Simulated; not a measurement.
**CH5BO2 (SMILES COBO): PBE-QIDH/cc-pVDZ**

What is the vertical ionisation energy of CH5BO2 at PBE-QIDH/cc-pVDZ? 

The results are computed with an electronic-structure code.

83 further runs of the same task are left out: 83 set aside as unsound or not needed. Runs told in other sessions of the task aren't counted.

## 1. The system as given

CH5BO2 has 9 atoms, charge 0, and is taken as a singlet. As SMILES, `COBO`. The coordinates come from a PBE0-D4/def2-TZVP relaxation. This is one conformer, not always the lowest.

Bond lengths: C1–O2 1.410 Å, O2–B3 1.356 Å, B3–O4 1.356 Å, C1–H5 1.094 Å, C1–H6 1.092 Å, C1–H7 1.092 Å, B3–H8 1.199 Å, O4–H9 0.962 Å. Some angles: C1–O2–B3 121.7°, O2–B3–O4 119.6°, O2–C1–H5 111.5°, O2–C1–H6 109.2°, O2–C1–H7 109.3°, O2–B3–H8 121.8°, O4–B3–H8 118.6°, B3–O4–H9 112.1°, H5–C1–H6 109.1°, H5–C1–H7 109.0°.

## 2. The energy at PBE-QIDH/cc-pVDZ

Contents of input.yaml:

```yaml
crystal:
  periodic: [false, false, false]
  atoms:
    - {symbol: C, position_ang: [0.281800, 0.801900, -1.057400]}
    - {symbol: O, position_ang: [-0.113500, 0.454800, 0.251000]}
    - {symbol: B, position_ang: [-0.134900, -0.834100, 0.671600]}
    - {symbol: O, position_ang: [-0.524600, -1.118500, 1.938500]}
    - {symbol: H, position_ang: [0.568100, -0.079800, -1.637600]}
    - {symbol: H, position_ang: [1.131400, 1.486400, -1.006200]}
    - {symbol: H, position_ang: [-0.544800, 1.307500, -1.561700]}
    - {symbol: H, position_ang: [0.183900, -1.738400, -0.047600]}
    - {symbol: H, position_ang: [-0.758900, -0.326300, 2.432200]}
basis:
  gaussian:
    orbitals: cc-pVDZ
magnetization:
  spin_polarized: false
hamiltonian:
  xc: {name: PBE-QIDH}
correlation:
  frozen_orbitals: {B: 1, C: 1, H: 0, O: 1}
accuracy: high
output:
  orbitals: {seedname: orbitals}
```

Started as:

```bash
dft run input.yaml --threads 1 --pin off --max-ram 2610MiB --events-out events.jsonl --progress --plain --runs-dir runs
```

The program printed:

```text
Warning: RAYON_NUM_THREADS=1 ignored (pool sized by the plan → 1); use --threads N
Functional definition: PBE-QIDH
  name "PBE-QIDH"
  parameter a = 3^(-1/3)
  parameter c = 1/3
  exchange = (1 - a)*pbe_x + a*exact_x
  correlation = (1 - c)*pbe_c + c*(mp2_os + mp2_ss)
1902 factors; integrals over basis functions are off by at most 5.7e-9 eV
mean field evaluation 1: about -5873.4888 eV, gradient 4.0e1 eV
mean field evaluation 2: about -5873.4885 eV, gradient 4.0e1 eV
mean field evaluation 4: about -5876.4781 eV, gradient 2.6e0 eV
mean field evaluation 8: about -5876.4945 eV, gradient 4.6e-2 eV
mean field evaluation 16: about -5876.4945 eV, gradient 5.6e-6 eV
mean field -5876.49453753 eV, -215.9571910232 hartree, gradient 2.3e-8 eV, S^2 0.000000; 0 other end points of the search recorded, 0 dependent functions left out
4 core orbitals not correlated: weight in the atoms' cores, before any rotation towards them, 1.000 or more for the frozen orbitals, at most 0.000 for the correlated occupied ones
reference -5876.49453848 eV, -215.9571910582 hartree; 12, 12 occupied and 65, 65 virtual orbitals, 1902 factors
second order -18.39258322 eV of doubles, -0.00000000 eV of singles
Total energy: -5882.62539956 eV, -216.1824960470 hartree
```

It took 7.8 s on 1 thread of Arm Neoverse V1, shared host; peak memory 0.24 GiB.

## 3. The doublet cation

Contents of input.yaml:

```yaml
crystal:
  periodic: [false, false, false]
  atoms:
    - symbol: C
      position_ang: [0.281800, 0.801900, -1.057400]
    - symbol: O
      position_ang: [-0.113500, 0.454800, 0.251000]
    - symbol: B
      position_ang: [-0.134900, -0.834100, 0.671600]
    - symbol: O
      position_ang: [-0.524600, -1.118500, 1.938500]
    - symbol: H
      position_ang: [0.568100, -0.079800, -1.637600]
    - symbol: H
      position_ang: [1.131400, 1.486400, -1.006200]
    - symbol: H
      position_ang: [-0.544800, 1.307500, -1.561700]
    - symbol: H
      position_ang: [0.183900, -1.738400, -0.047600]
    - symbol: H
      position_ang: [-0.758900, -0.326300, 2.432200]
basis:
  gaussian:
    orbitals: cc-pVDZ
total_charge: 1
magnetization:
  spin_polarized: true
  initial_magnetization: 1
hamiltonian:
  xc: {name: PBE-QIDH}
correlation:
  frozen_orbitals: {B: 1, C: 1, H: 0, O: 1}
accuracy: high
output: {orbitals: {seedname: orbitals}}
```

Started as:

```bash
dft run input.yaml --threads 1 --pin off --max-ram 2610MiB --events-out events.jsonl --progress --plain --runs-dir runs
```

The program printed (excerpt; [...] marks lines left out):

```text
Warning: RAYON_NUM_THREADS=1 ignored (pool sized by the plan → 1); use --threads N
[... 2 set-up lines as earlier in the session ...]
[...]
1901 factors; integrals over basis functions are off by at most 5.7e-9 eV
[...]
mean field -5865.56954515 eV, -215.5557049583 hartree, gradient 7.6e-8 eV, S^2 0.779849; 4 other end points of the search recorded, 0 dependent functions left out
4 core orbitals not correlated: weight in the atoms' cores, before any rotation towards them, 1.000 or more for the frozen orbitals, at most 0.000 for the correlated occupied ones
reference -5865.56954611 eV, -215.5557049939 hartree; 12, 11 occupied and 65, 66 virtual orbitals, 1901 factors
second order -17.57687287 eV of doubles, -0.00000000 eV of singles
Total energy: -5871.42850374 eV, -215.7710177152 hartree
```

It took 25 s on 1 thread of Arm Neoverse V1, shared host; peak memory 0.35 GiB.

## 4. Results

At PBE-QIDH/cc-pVDZ, 4 core orbitals frozen:

| quantity | value |
| --- | --- |
| singlet CH5BO2: total energy | -216.18250 Eh |
| singlet CH5BO2: HOMO energy (SCF part's orbitals) | -11.02 eV |
| singlet CH5BO2: LUMO energy (SCF part's orbitals) | 3.43 eV |
| singlet CH5BO2: HOMO–LUMO gap (SCF part's orbitals) | 14.46 eV |
| doublet cation: total energy | -215.77102 Eh |
| doublet cation: HOMO energy (SCF part's orbitals) (highest over α and β) | -18.34 eV |
| doublet cation: LUMO energy (SCF part's orbitals) (lowest over α and β) | -10.81 eV |
| doublet cation: ⟨S²⟩ | 0.780 |
| vertical ionisation energy (to the doublet cation) | 11.197 eV |

Removing an electron at fixed nuclei costs 11.20 eV (1080 kJ/mol). The negative HOMO energy of the first species, 11.02 eV, lies 0.17 eV below that difference.
